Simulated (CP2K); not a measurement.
**InH2 (SMILES [InH2]) at IPEA1-xTB**

What is the energy change on altering one bond length of InH2 at IPEA1-xTB? 

The calculation is run with CP2K 2026.2.

5 further runs of the same task are left out: 5 set aside as unsound or not needed.

**1. The molecule**

InH2 has 3 atoms, charge 0, and is taken as a doublet. As SMILES, `[InH2]`. The coordinates come from a PBE0-D4/def2-TZVP relaxation.

Bond lengths: In1–H2 1.758 Å, In1–H3 1.758 Å. Angles: H2–In1–H3 120.6°.

**2. Energy and forces at IPEA1-xTB**

qs.inp

```
&GLOBAL
 PROJECT qs
 RUN_TYPE ENERGY_FORCE
 PRINT_LEVEL MEDIUM
&END GLOBAL
&FORCE_EVAL
 METHOD QUICKSTEP
 &DFT
  MULTIPLICITY 2
  UNRESTRICTED_KOHN_SHAM T
  &QS
   METHOD XTB
   EPS_DEFAULT 1.0E-10
   &XTB
    GFN_TYPE TBLITE
    &TBLITE
     METHOD IPEA1
    &END TBLITE
    CHECK_ATOMIC_CHARGES F
   &END XTB
  &END QS
  &POISSON
   PERIODIC NONE
   POISSON_SOLVER ANALYTIC
  &END POISSON
  &SCF
   SCF_GUESS ATOMIC
   EPS_SCF 1.0E-06
   MAX_SCF 150
   ADDED_MOS 4
   &DIAGONALIZATION
    ALGORITHM STANDARD
   &END DIAGONALIZATION
   &MIXING
    METHOD DIRECT_P_MIXING
    ALPHA 0.4
   &END MIXING
   &SMEAR ON
    METHOD FERMI_DIRAC
    ELECTRONIC_TEMPERATURE [K] 300
   &END SMEAR
  &END SCF
  &PRINT
   &MOMENTS
    PERIODIC F
    REFERENCE COM
    MAX_MOMENT 1
   &END MOMENTS
   &MO ON
    ENERGIES T
    OCCUPATION_NUMBERS T
    NDIGITS 6
    &EACH
     QS_SCF 0
    &END EACH
    ADD_LAST NUMERIC
   &END MO
   &HIRSHFELD OFF
   &END HIRSHFELD
  &END PRINT
 &END DFT
 &SUBSYS
  &CELL
   ABC 17.8 18.2 17.2
   PERIODIC NONE
  &END CELL
  &COORD
   In     0.384600    -0.425400     0.149800
   H      0.691300     1.265400     0.521600
   H     -1.086900    -0.904800    -0.684700
  &END COORD
  &TOPOLOGY
   &CENTER_COORDINATES
   &END CENTER_COORDINATES
  &END TOPOLOGY
 &END SUBSYS
 &PRINT
  &FORCES ON
  &END FORCES
 &END PRINT
&END FORCE_EVAL
```

The run is started by

```bash
$ OMP_NUM_THREADS=1 cp2k.psmp -i qs.inp -o qs.out
```

Output (excerpt; [...] marks lines left out):

```text
CP2K| version string:                                       CP2K version 2026.2
[...]
 GLOBAL| Method name                                                        CP2K
[...]
 GLOBAL| Run type                                                   ENERGY_FORCE
[...]
                             - Atoms:                                          3
[...]
                             - Spherical basis functions:                     13
[...]
 Number of electrons:                                                          3
[...]
  *** SCF run converged in     9 steps ***
[...]
  Fermi energy:                                                -0.33482487321355
[...]
 TB_DIPOLE| Moment [Debye]          0.64346134      -0.66905042       0.25562486
 TB_DIPOLE| Derivative [a.u.]       0.00000000       0.00000000       0.00000000
[...]
 ENERGY| Total FORCE_EVAL ( QS ) energy [hartree]             -2.472836730794812
 FORCES| Atomic forces [hartree/bohr]
 FORCES|   Atom     x               y               z               |f|
 FORCES|      1  9.59355865E-03 -1.00127003E-02  3.80650817E-03   1.43798484E-02
 FORCES|      2  1.05384933E-03  1.21583086E-02  2.06715013E-03   1.23777290E-02
 FORCES|      3 -1.06474080E-02 -2.14560829E-03 -5.87365830E-03   1.23479064E-02
 FORCES| Sum     1.38777878E-17 -1.34441069E-17  6.93889390E-18
 FORCES| Total atomic force                                       2.05301061E-17
[...]
```

It took 0.44 s on 1 thread of Arm Neoverse N1, shared host; peak memory 0.14 GiB.

**3. The distorted shape, same level**

qs.inp

```
&FORCE_EVAL
  METHOD Quickstep
  &DFT
    MULTIPLICITY 2
    UKS T
    &QS
      METHOD XTB
      EPS_DEFAULT 1.0E-10
      &XTB
        GFN_TYPE TBLITE
        &TBLITE
          METHOD IPEA1
        &END TBLITE
        CHECK_ATOMIC_CHARGES F
      &END XTB
    &END QS
    &POISSON
      PERIODIC NONE
      POISSON_SOLVER ANALYTIC
    &END POISSON
    &SCF
      SCF_GUESS ATOMIC
      EPS_SCF 1.0E-06
      MAX_SCF 150
      ADDED_MOS 4
      &DIAGONALIZATION
        ALGORITHM STANDARD
      &END DIAGONALIZATION
      &MIXING
        METHOD DIRECT_P_MIXING
        ALPHA 0.4
      &END MIXING
      &SMEAR ON
        METHOD FERMI_DIRAC
        ELECTRONIC_TEMPERATURE [K] 300
      &END SMEAR
    &END SCF
    &PRINT
      &MOMENTS
        PERIODIC F
        REFERENCE COM
        MAX_MOMENT 1
      &END MOMENTS
      &MO ON
        ENERGIES T
        OCCUPATION_NUMBERS T
        NDIGITS 6
        &EACH
          QS_SCF 0
        &END EACH
        ADD_LAST NUMERIC
      &END MO
      &HIRSHFELD OFF
      &END HIRSHFELD
    &END PRINT
  &END DFT
  &SUBSYS
    &CELL
      ABC 18.7 18.5 17.7
      PERIODIC NONE
    &END CELL
    &COORD
      In     1.267468    -0.137770     0.650482
      H      1.574168     1.553030     1.022282
      H     -1.086900    -0.904800    -0.684700
    &END COORD
    &TOPOLOGY
      &CENTER_COORDINATES
      &END CENTER_COORDINATES
    &END TOPOLOGY
  &END SUBSYS
  &PRINT
    &FORCES ON
    &END FORCES
  &END PRINT
&END FORCE_EVAL

&GLOBAL
  PROJECT_NAME qs
  RUN_TYPE ENERGY_FORCE
  PRINT_LEVEL MEDIUM
&END GLOBAL
```

The run is started by

```bash
$ OMP_NUM_THREADS=1 cp2k.psmp -i qs.inp > qs.out 2>&1
```

Output (excerpt; [...] marks lines left out):

```text
CP2K| version string:                                       CP2K version 2026.2
[...]
 GLOBAL| Method name                                                        CP2K
[...]
 GLOBAL| Run type                                                   ENERGY_FORCE
[...]
                             - Atoms:                                          3
[...]
                             - Spherical basis functions:                     13
[...]
 Number of electrons:                                                          3
[...]
  *** SCF run converged in    11 steps ***
[...]
  Fermi energy:                                                -0.36656208144784
[...]
 TB_DIPOLE| Moment [Debye]          1.20237192      -0.57860080       0.56119022
 TB_DIPOLE| Derivative [a.u.]       0.00000000       0.00000000       0.00000000
[...]
 ENERGY| Total FORCE_EVAL ( QS ) energy [hartree]             -2.418123816379388
 FORCES| Atomic forces [hartree/bohr]
 FORCES|   Atom     x               y               z               |f|
 FORCES|      1 -3.19702314E-02 -2.87256660E-02 -2.04079289E-02   4.75788098E-02
 FORCES|      2  5.56978251E-03  2.13441524E-02  5.58768726E-03   2.27556052E-02
 FORCES|      3  2.64004489E-02  7.38151359E-03  1.48202417E-02   3.11626380E-02
 FORCES| Sum    -3.46944695E-18 -7.80625564E-18  3.46944695E-18
 FORCES| Total atomic force                                       9.22018175E-18
[...]
```

It took 0.44 s on 1 thread of Arm Neoverse N1, shared host; peak memory 0.14 GiB.

**4. Results**

Level: IPEA1-xTB.

| quantity | value |
| --- | --- |
| first shape: total energy | -2.47284 Eh |
| first shape: dipole moment (from atomic charges alone) | 0.96 D |
| first shape: HOMO energy (highest over α and β) | -9.38 eV |
| first shape: LUMO energy (lowest over α and β) | -8.84 eV |
| first shape: largest force on an atom | 0.739 eV/Å |
| distorted shape: total energy | -2.41812 Eh |
| distorted shape: dipole moment (from atomic charges alone) | 1.45 D |
| distorted shape: HOMO energy (highest over α and β) | -10.38 eV |
| distorted shape: LUMO energy (lowest over α and β) | -9.57 eV |
| distorted shape: largest force on an atom | 2.447 eV/Å |
| energy change with the In1–H3 bond stretched from 1.758 to 2.813 Å | 1.489 eV |

In words: With the In1–H3 bond stretched from 1.758 to 2.813 Å the energy rises by 1.49 eV (34 kcal/mol). The first shape isn't relaxed at this level, so the change isn't measured from a minimum. The largest force (first shape) is 0.74 eV/Å: the shape isn't a stationary point for this species at this level. The dipole (first shape) comes from point charges on the atoms alone, without atomic dipoles, so it is partial. The dipole (distorted shape) comes from point charges on the atoms alone, without atomic dipoles, so it is partial.
